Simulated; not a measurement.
# CaMn2As2 (P-3m1): equation of state

Computed with an electronic-structure code (DFT PBE, scalar-relativistic, plane waves, PAW, unless a step's input says otherwise).

Spin polarisation is switched off on purpose.

## 1. Starting point

The structure is trigonal, space group P-3m1 (No. 164). The conventional cell has a = 3.840 Å, b = 3.840 Å, c = 7.101 Å, α = 90.00°, β = 90.00°, γ = 120.00°. Ca (site symmetry -3m) is surrounded by 6 As at 2.93 Å. Mn (site symmetry 3m) has 4 As at 2.27 to 2.43 Å and 3 Mn at 2.55 Å as nearest neighbours. Around As (site symmetry 3m) lie 4 Mn at 2.27 to 2.43 Å and 3 Ca at 2.93 Å.

As a file:

```cif
data_structure
_symmetry_space_group_name_H-M 'P-3m1'
_symmetry_Int_Tables_number 164
_cell_length_a 3.8403
_cell_length_b 3.8403
_cell_length_c 7.1014
_cell_angle_alpha 90.000
_cell_angle_beta 90.000
_cell_angle_gamma 120.000
_cell_volume 90.70
loop_
_atom_site_label
_atom_site_type_symbol
_atom_site_symmetry_multiplicity
_atom_site_Wyckoff_symbol
_atom_site_fract_x
_atom_site_fract_y
_atom_site_fract_z
_atom_site_occupancy
Ca1 Ca 1 a 0.00000 0.00000 0.00000 1
Mn1 Mn 2 d 0.33333 0.66667 0.58908 1
As1 As 2 d 0.66667 0.33333 0.73062 1
```

This cell comes from an earlier session at PBE: 18.140 Å³/atom at 0.00 GPa, on a 12×12×6 mesh.

Volume factors to run: 0.980, 1.020, 0.960, 1.040.

## 2. Volume × 0.980

Input file input.yaml:

```yaml
crystal:
  lattice:
    - [3.8144985289, 0.0, 0.0]
    - [-1.9072492645, 3.3034526287, 0.0]
    - [0.0, 0.0, 7.0536991611]
  atoms:
    - { symbol: Ca, position: [0.0, 0.0, 0.0] }
    - { symbol: Mn, position: [0.3333333333, 0.6666666667, 0.5890849242] }
    - { symbol: Mn, position: [0.6666666667, 0.3333333333, 0.4109150758] }
    - { symbol: As, position: [0.6666666667, 0.3333333333, 0.7306200841] }
    - { symbol: As, position: [0.3333333333, 0.6666666667, 0.2693799159] }
basis:
  ecutwfc: 420
  ecutrho_ratio: 4
kpoints:
  mp_grid: { grid: [12, 12, 6] }
hamiltonian:
  xc: pbe
scf:
  occupations: { method: gaussian, width: 0.05 }
output:
  forces: true
  stress: true
  eigenvalues: true
relax:
  f_tol: 0.01
  max_steps: 40
  cell: { stress_tol: 0.1, fix: [volume] }
```

Launch:

```bash
> dft run input.yaml --threads 1 --pin off --max-ram 2560MiB --backend cpu --events-out ev --progress --plain --runs-dir out
```

**Question.** How long does this run take on 1 thread of Intel Xeon Platinum 8488C (Sapphire Rapids), shared host, and how much memory does it need?

About 53 s, with a peak of 0.63 GiB.
